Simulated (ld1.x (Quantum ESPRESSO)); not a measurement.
# Copper: generating and testing a TM potential, part 2 of 2

Aim: build the potential from the settings below, then test how well it stands in for the atom: other configurations, scattering, ghost states and the plane-wave cutoff that it needs.

ld1.x (Quantum ESPRESSO) 7.5; PBE, scalar-relativistic. Step numbers count through all parts.

## Step 3: Testing the new file in other configurations

Cu.test.in

```
 &input
   title='Cu', zed=29., rel=1, dft='PBE', iswitch=2,
   config='[Ar] 3d10 4s1 4p0'
 /
 &test
   file_pseudo='Cu.UPF', nconf=8,
   configts(1)='3d10 4s1 4p0',
   configts(2)='3d10 4s0 4p0',
   configts(3)='3d9 4s0 4p0',
   configts(4)='3d8 4s0 4p0',
   configts(5)='3d7 4s0 4p0',
   configts(6)='3d10 4s0 4p1',
   configts(7)='3d9 4s1 4p0',
   configts(8)='3d9 4s2 4p0'
 /
```

Started as:

```
$ ld1.x < Cu.test.in > Cu.test.out
```

Cu.test.out, the pseudopotential blocks, each with the warnings that came before it:

```text
     ---------------------- Testing the pseudopotential ----------------------

     Cu
     scalar relativistic calculation

     atomic number is 29.00   valence charge is 11.00
     dft =PBE   lsd =0 sic =0 latt =0  beta=0.20 tr2=1.0E-14
     mesh =1199 r(mesh) = 100.25372 xmin = -7.00 dx = 0.01250

     n l     nl             e AE (Ry)        e PS (Ry)    De AE-PS (Ry)
     3 2     3D   1(10.00)       -0.37027       -0.37027        0.00000
     1 0     4S   1( 1.00)       -0.33878       -0.33878        0.00000
     2 1     4P   1( 0.00)       -0.05121       -0.05121        0.00000

     eps = 6.7E-15  iter = 11

     Etot =   -3309.701531 Ry,   -1654.850765 Ha,  -45030.783357 eV
     Etotps =  -119.135442 Ry,     -59.567721 Ha,   -1620.920264 eV

     Ekin =     162.214546 Ry,      81.107273 Ha,    2207.041338 eV
     Encl =    -157.678225 Ry,     -78.839112 Ha,   -2145.321536 eV
     Ehrt =      99.304681 Ry,      49.652340 Ha,    1351.109015 eV
     Ecxc =     -41.246789 Ry,     -20.623394 Ha,    -561.191148 eV
     (Ecc =     -18.157881 Ry,      -9.078941 Ha,    -247.050560 eV)
     Epseu=    -181.729656 Ry,     -90.864828 Ha,   -2472.557933 eV

     ---------------------- End of pseudopotential test ----------------------

     ---------------------- Testing the pseudopotential ----------------------

     Cu
     scalar relativistic calculation

     atomic number is 29.00   valence charge is 11.00
     dft =PBE   lsd =0 sic =0 latt =0  beta=0.20 tr2=1.0E-14
     mesh =1199 r(mesh) = 100.25372 xmin = -7.00 dx = 0.01250

     n l     nl             e AE (Ry)        e PS (Ry)    De AE-PS (Ry)
     3 2     3D   1(10.00)       -1.00387       -0.99850       -0.00538  !
     1 0     4S   1( 0.00)       -0.87409       -0.87750        0.00341
     2 1     4P   1( 0.00)       -0.48142       -0.48391        0.00250

     eps = 4.3E-15  iter =  7

     Etot =   -3309.102669 Ry,   -1654.551334 Ha,  -45022.635421 eV
     Etotps =  -118.535057 Ry,     -59.267528 Ha,   -1612.751609 eV
     dEtot_ae =       0.598862 Ry
     dEtot_ps =       0.600385 Ry,   Delta E=      -0.001523 Ry

     Ekin =     163.783170 Ry,      81.891585 Ha,    2228.383556 eV
     Encl =    -150.150444 Ry,     -75.075222 Ha,   -2042.900868 eV
     Ehrt =      92.654060 Ry,      46.327030 Ha,    1260.622702 eV
     Ecxc =     -40.986385 Ry,     -20.493192 Ha,    -557.648171 eV
     (Ecc =     -18.157881 Ry,      -9.078941 Ha,    -247.050560 eV)
     Epseu=    -183.835458 Ry,     -91.917729 Ha,   -2501.208828 eV

     ---------------------- End of pseudopotential test ----------------------

     BEWARE! Errors in PS-KS equations
     ---------------------- Testing the pseudopotential ----------------------

     Cu
     scalar relativistic calculation

     atomic number is 29.00   valence charge is 11.00
     dft =PBE   lsd =0 sic =0 latt =0  beta=0.20 tr2=1.0E-14
     mesh =1199 r(mesh) = 100.25372 xmin = -7.00 dx = 0.01250

     n l     nl             e AE (Ry)        e PS (Ry)    De AE-PS (Ry)
     3 2     3D   1( 9.00)       -2.17762       -2.22109        0.04347  !
     1 0     4S   1( 0.00)       -1.64243       -1.64497        0.00254
     2 1     4P   1( 0.00)       -1.12816       -1.12785       -0.00031

     eps = 8.9E-15  iter =  8

     Etot =   -3307.534761 Ry,   -1653.767381 Ha,  -45001.302955 eV
     Etotps =  -116.952856 Ry,     -58.476428 Ha,   -1591.224663 eV
     dEtot_ae =       2.166770 Ry
     dEtot_ps =       2.182586 Ry,   Delta E=      -0.015817 Ry

     Ekin =     159.090153 Ry,      79.545076 Ha,    2164.531794 eV
     Encl =    -138.261133 Ry,     -69.130567 Ha,   -1881.138551 eV
     Ehrt =      80.834342 Ry,      40.417171 Ha,    1099.807248 eV
     Ecxc =     -39.806175 Ry,     -19.903087 Ha,    -541.590598 eV
     (Ecc =     -18.157881 Ry,      -9.078941 Ha,    -247.050560 eV)
     Epseu=    -178.810042 Ry,     -89.405021 Ha,   -2432.834556 eV

     ---------------------- End of pseudopotential test ----------------------

     BEWARE! Errors in PS-KS equations
     Warning: n=3, l=2 expected 0 nodes, found 1
     ---------------------- Testing the pseudopotential ----------------------

     Cu
     scalar relativistic calculation

     atomic number is 29.00   valence charge is 11.00
     dft =PBE   lsd =0 sic =0 latt =0  beta=0.20 tr2=1.0E-14
     mesh =1199 r(mesh) = 100.25372 xmin = -7.00 dx = 0.01250

     n l     nl             e AE (Ry)        e PS (Ry)    De AE-PS (Ry)
     3 2     3D   1( 8.00)       -3.59499       -3.74118        0.14619  !
     1 0     4S   1( 0.00)       -2.53770       -2.55378        0.01608  !
     2 1     4P   1( 0.00)       -1.91536       -1.91612        0.00075

     eps = 4.4E-15  iter =  8

     Etot =   -3304.666857 Ry,   -1652.333428 Ha,  -44962.283127 eV
     Etotps =  -113.993750 Ry,     -56.996875 Ha,   -1550.963980 eV
     dEtot_ae =       5.034674 Ry
     dEtot_ps =       5.141692 Ry,   Delta E=      -0.107018 Ry

     Ekin =     150.982327 Ry,      75.491164 Ha,    2054.219210 eV
     Encl =    -124.789034 Ry,     -62.394517 Ha,   -1697.841297 eV
     Ehrt =      67.660281 Ry,      33.830141 Ha,     920.565020 eV
     Ecxc =     -38.173535 Ry,     -19.086768 Ha,    -519.377404 eV
     (Ecc =     -18.157881 Ry,      -9.078941 Ha,    -247.050560 eV)
     Epseu=    -169.673789 Ry,     -84.836895 Ha,   -2308.529509 eV

     ---------------------- End of pseudopotential test ----------------------

     BEWARE! Errors in PS-KS equations
     ---------------------- Testing the pseudopotential ----------------------

     Cu
     scalar relativistic calculation

     atomic number is 29.00   valence charge is 11.00
     dft =PBE   lsd =0 sic =0 latt =0  beta=0.20 tr2=1.0E-14
     mesh =1199 r(mesh) = 100.25372 xmin = -7.00 dx = 0.01250

     n l     nl             e AE (Ry)        e PS (Ry)    De AE-PS (Ry)
     3 2     3D   1( 7.00)       -5.21378       -5.49592        0.28214  !
     1 0     4S   1( 0.00)       -3.53893       -3.59183        0.05290  !
     2 1     4P   1( 0.00)       -2.81949       -2.82466        0.00517  !

     eps = 1.2E-15  iter = 12

     Etot =   -3300.278327 Ry,   -1650.139164 Ha,  -44902.574139 eV
     Etotps =  -109.392366 Ry,     -54.696183 Ha,   -1488.358968 eV
     dEtot_ae =       9.423204 Ry
     dEtot_ps =       9.743076 Ry,   Delta E=      -0.319872 Ry

     Ekin =     139.691786 Ry,      69.845893 Ha,    1900.603568 eV
     Encl =    -110.374035 Ry,     -55.187017 Ha,   -1501.715242 eV
     Ehrt =      54.219277 Ry,      27.109638 Ha,     737.690844 eV
     Ecxc =     -36.184621 Ry,     -18.092310 Ha,    -492.316844 eV
     (Ecc =     -18.157881 Ry,      -9.078941 Ha,    -247.050560 eV)
     Epseu=    -156.744774 Ry,     -78.372387 Ha,   -2132.621294 eV

     ---------------------- End of pseudopotential test ----------------------

     ---------------------- Testing the pseudopotential ----------------------

     Cu
     scalar relativistic calculation

     atomic number is 29.00   valence charge is 11.00
     dft =PBE   lsd =0 sic =0 latt =0  beta=0.20 tr2=1.0E-14
     mesh =1199 r(mesh) = 100.25372 xmin = -7.00 dx = 0.01250

     n l     nl             e AE (Ry)        e PS (Ry)    De AE-PS (Ry)
     3 2     3D   1(10.00)       -0.52571       -0.52257       -0.00314
     1 0     4S   1( 0.00)       -0.44612       -0.44708        0.00096
     2 1     4P   1( 1.00)       -0.12603       -0.12625        0.00022

     eps = 4.4E-15  iter = 12

     Etot =   -3309.397502 Ry,   -1654.698751 Ha,  -45026.646835 eV
     Etotps =  -118.830966 Ry,     -59.415483 Ha,   -1616.777661 eV
     dEtot_ae =       0.304029 Ry
     dEtot_ps =       0.304476 Ry,   Delta E=      -0.000447 Ry

     Ekin =     163.357959 Ry,      81.678979 Ha,    2222.598253 eV
     Encl =    -155.663172 Ry,     -77.831586 Ha,   -2117.905348 eV
     Ehrt =      97.646621 Ry,      48.823311 Ha,    1328.549961 eV
     Ecxc =     -41.167290 Ry,     -20.583645 Ha,    -560.109509 eV
     (Ecc =     -18.157881 Ry,      -9.078941 Ha,    -247.050560 eV)
     Epseu=    -183.005084 Ry,     -91.502542 Ha,   -2489.911017 eV

     ---------------------- End of pseudopotential test ----------------------

     ---------------------- Testing the pseudopotential ----------------------

     Cu
     scalar relativistic calculation

     atomic number is 29.00   valence charge is 11.00
     dft =PBE   lsd =0 sic =0 latt =0  beta=0.20 tr2=1.0E-14
     mesh =1199 r(mesh) = 100.25372 xmin = -7.00 dx = 0.01250

     n l     nl             e AE (Ry)        e PS (Ry)    De AE-PS (Ry)
     3 2     3D   1( 9.00)       -1.38593       -1.42736        0.04143  !
     1 0     4S   1( 1.00)       -0.99920       -0.99577       -0.00343
     2 1     4P   1( 0.00)       -0.56486       -0.56130       -0.00356

     eps = 7.0E-15  iter = 12

     Etot =   -3308.850568 Ry,   -1654.425284 Ha,  -45019.205425 eV
     Etotps =  -118.267919 Ry,     -59.133959 Ha,   -1609.117006 eV
     dEtot_ae =       0.850962 Ry
     dEtot_ps =       0.867523 Ry,   Delta E=      -0.016561 Ry

     Ekin =     157.818622 Ry,      78.909311 Ha,    2147.231742 eV
     Encl =    -147.398538 Ry,     -73.699269 Ha,   -2005.459278 eV
     Ehrt =      88.423334 Ry,      44.211667 Ha,    1203.060745 eV
     Ecxc =     -40.209866 Ry,     -20.104933 Ha,    -547.083097 eV
     (Ecc =     -18.157881 Ry,      -9.078941 Ha,    -247.050560 eV)
     Epseu=    -176.901470 Ry,     -88.450735 Ha,   -2406.867118 eV

     ---------------------- End of pseudopotential test ----------------------

     ---------------------- Testing the pseudopotential ----------------------

     Cu
     scalar relativistic calculation

     atomic number is 29.00   valence charge is 11.00
     dft =PBE   lsd =0 sic =0 latt =0  beta=0.20 tr2=1.0E-14
     mesh =1199 r(mesh) = 100.25372 xmin = -7.00 dx = 0.01250

     n l     nl             e AE (Ry)        e PS (Ry)    De AE-PS (Ry)
     3 2     3D   1( 9.00)       -0.69958       -0.74323        0.04365  !
     1 0     4S   1( 2.00)       -0.42717       -0.42280       -0.00437
     2 1     4P   1( 0.00)       -0.08609       -0.08387       -0.00222

     eps = 5.1E-15  iter = 16

     Etot =   -3309.556741 Ry,   -1654.778371 Ha,  -45028.813395 eV
     Etotps =  -118.969918 Ry,     -59.484959 Ha,   -1618.668200 eV
     dEtot_ae =       0.144790 Ry
     dEtot_ps =       0.165524 Ry,   Delta E=      -0.020734 Ry

     Ekin =     156.880137 Ry,      78.440068 Ha,    2134.462996 eV
     Encl =    -155.267134 Ry,     -77.633567 Ha,   -2112.516975 eV
     Ehrt =      95.564856 Ry,      47.782428 Ha,    1300.226110 eV
     Ecxc =     -40.587486 Ry,     -20.293743 Ha,    -552.220883 eV
     (Ecc =     -18.157881 Ry,      -9.078941 Ha,    -247.050560 eV)
     Epseu=    -175.560291 Ry,     -87.780146 Ha,   -2388.619447 eV

     ---------------------- End of pseudopotential test ----------------------
```

3 tests gave no usable energy difference (3d9 4s0 4p0; 3d8 4s0 4p0; 3d7 4s0 4p0).

Excitation and ionisation energies from 3d10 4s1 4p0, with the error of the potential.

```tsv
valence configuration	charge	ΔE all-electron (eV)	error AE − PS (meV)
3d10 4s0 4p0	+1	8.148	-21
3d10 4s0 4p1	0	4.137	-6.1
3d9 4s1 4p0	+1	11.578	-225
3d9 4s2 4p0	0	1.970	-282
```

## Step 4: Scattering by logarithmic derivatives

Taken from the files of the generation run. The phase is arctan(r·u′/u) with u = r·R, unwrapped, with energies in Ry. A pole is an energy at which the radial function vanishes at the test radius. The pseudo phase is shifted by a multiple of π to meet the all-electron one at the reference energy. Levels narrower than the energy grid can be missing from the poles. The last column is the largest difference on the grid between −1 and +1 Ry.

| channel | radius (bohr) | reference (Ry) | poles AE | poles PS | window around the reference with phases within 0.05 rad (Ry) | largest difference near zero (rad) |
| --- | --- | --- | --- | --- | --- | --- |
| s | 3.08 | -0.34 | 0.46 | 0.46, 4.89 | below 1.9 | 0.004 |
| p | 3.08 | -0.05 | 1.29 | 1.28 | below 3.2 | 0.002 |
| d | 3.08 | -0.37 | -0.33, 2.84 | -0.32, 3.27 | below 0.6 | 0.123 |

Phases (rad) along the scan:

| E (Ry) | d AE | d PS | s AE | s PS |
| --- | --- | --- | --- | --- |
| -2.00 | 1.355 | 1.356 | 1.298 | 1.297 |
| -1.52 | 1.328 | 1.328 | 1.230 | 1.230 |
| -1.04 | 1.282 | 1.283 | 1.072 | 1.071 |
| -0.56 | 1.130 | 1.133 | 0.299 | 0.298 |
| -0.08 | -1.869 | -1.863 | -1.260 | -1.260 |
| 0.40 | -2.076 | -2.055 | -1.551 | -1.553 |
| 0.88 | -2.609 | -2.486 | -1.671 | -1.676 |
| 1.36 | -3.936 | -3.703 | -1.772 | -1.784 |
| 1.84 | -4.447 | -4.352 | -1.919 | -1.957 |
| 2.32 | -4.615 | -4.555 | -2.288 | -2.504 |
| 2.80 | -4.706 | -4.651 | -3.551 | -3.959 |
| 3.28 | -4.774 | -4.714 | -4.294 | -4.424 |
| 3.76 | -4.845 | -4.763 | -4.499 | -4.570 |
| 4.24 | -4.947 | -4.812 | -4.591 | -4.646 |
| 4.72 | -5.188 | -4.870 | -4.646 | -4.697 |

## Step 5: Plane-wave convergence, by spherical Bessel functions

This step uses the generator's waves and projectors in a separate script. Basis: spherical Bessel functions vanishing at 20 bohr, q² up to the cutoff; potential fixed at the reference.

All-electron valence levels (Ry): 4p -0.0512, 3d -0.3703, 4s -0.3388. The lowest levels of each channel (Ry) by cutoff; the last column sums, over occupied levels, occupation times the distance from the level at 400 Ry. A positive value at high cutoff is not a bound level.

| cutoff (Ry) | p #1 | d #1 | s #1 | f #1 | Σ f·Δε (mRy) |
| --- | --- | --- | --- | --- | --- |
| 8 | -0.0509 | 0.0632 | -0.3338 | 0.1122 | 4339.5 |
| 25 | -0.0511 | 0.0632 | -0.3384 | 0.1122 | 4334.9 |
| 50 | -0.0511 | 0.0631 | -0.3388 | 0.1122 | 4333.7 |
| 100 | -0.0511 | 0.0605 | -0.3388 | 0.1122 | 4307.5 |
| 180 | -0.0511 | -0.3613 | -0.3388 | 0.1122 | 89.6 |
| 230 | -0.0511 | -0.3699 | -0.3388 | 0.1122 | 3.0 |
| 400 | -0.0511 | -0.3702 | -0.3388 | 0.1122 | 0.0 |

The sum stays within 10 mRy from 230 Ry and within 1 mRy only somewhere over 300 Ry. The sum leaves out empty levels, which can need more. Ghost test: no level below the all-electron spectrum of its channel (p, d, s, f tested).

## Step 6: Summary of results

What follows sums up all 2 parts.

| quantity | value |
| --- | --- |
| cutoffs for 10 and 1 mRy, occupied levels | 230 Ry and over 300 Ry |
| bound ghosts | none found |
| largest test error (AE − PS) | -282 meV, for 3d9 4s2 4p0 (3 tests unsolved) |
| largest phase difference near zero energy, channels read | 0.123 rad |

**Reading.** The worst unpolarised test, 3d9 4s2 4p0, is off by 282 meV on 2.0 eV; by total energies transferability rates as poor. Of the tests 3 gave no usable energy difference, which is a warning in itself. It counts as very hard, with 230 Ry needed at the looser tolerance. The tighter tolerance needs over 300 Ry, and converged work needs a cutoff nearer that. The slowest occupied level is 3d: taken alone it needs 230 Ry to come within 1 mRy, against 21 Ry for 4s. The Bessel-basis test finds no level below the valence levels. Of the channels read, d scatters worst near zero energy, by up to 0.12 rad. All of this concerns the isolated atom, not yet a solid.

The run behind this needed 1.2 s on one thread of Arm Neoverse V2. The machine was shared with other jobs, which can slow a run.
